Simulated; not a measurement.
# SnPbSe2: the cost of one run

Method: DFT PBE, scalar-relativistic, plane waves, PAW.

## Step 1: The structure to begin with

The structure is tetragonal, space group P4/mmm (No. 123). Conventional cell: a = 5.372 Å, b = 5.372 Å, c = 3.281 Å, α = 90.00°, β = 90.00°, γ = 90.00°. Sn (site symmetry 4/mmm) has 4 Se at 2.69 Å as nearest neighbours. Around Pb (site symmetry 4/mmm) lie 8 Se at 3.15 Å and 2 Pb at 3.28 Å. Around Se (site symmetry mmm) lie 2 Sn at 2.69 Å and 4 Pb at 3.15 Å.

As a file:

```
Sn Pb Se
1.0
     5.37164    0.00000    0.00000
     0.00000    5.37164    0.00000
     0.00000    0.00000    3.28065
Sn Pb Se
1 1 2
Direct
  0.00000 0.00000 0.00000
  0.50000 0.50000 0.50000
  0.50000 0.00000 0.00000
  0.00000 0.50000 0.00000
```

The cell is invented: perovskite family, infinite layers (P4/mmm, No. 123). The dimensions are guesses.

## Step 2: Probe: one point on a coarse mesh

Input file input.yaml:

```yaml
crystal:
  lattice:
    - [5.37164431, 0.0, 0.0]
    - [0.0, 5.37164431, 0.0]
    - [0.0, 0.0, 3.28065128]
  atoms:
    - { symbol: Sn, position: [0.0, 0.0, 0.0] }
    - { symbol: Pb, position: [0.5, 0.5, 0.5] }
    - { symbol: Se, position: [0.5, 0.0, 0.0] }
    - { symbol: Se, position: [0.0, 0.5, 0.0] }
basis:
  ecutwfc: 420
kpoints:
  mp_grid: { grid: [4, 4, 6] }
hamiltonian:
  xc: pbe
scf:
  occupations: { method: gaussian, width: 0.1 }
  lower_state_search: "off"
output:
  forces: true
  stress: true
  eigenvalues: true
```

Run with:

```
$ dft run input.yaml --threads 1 --pin off --max-ram 2048MiB --backend cpu --events-out ev --progress --plain --runs-dir out
```

Q: Estimate wall time and peak memory on 1 thread of Arm Neoverse V2, shared host.

About 4.2 s, with a peak of 0.39 GiB.
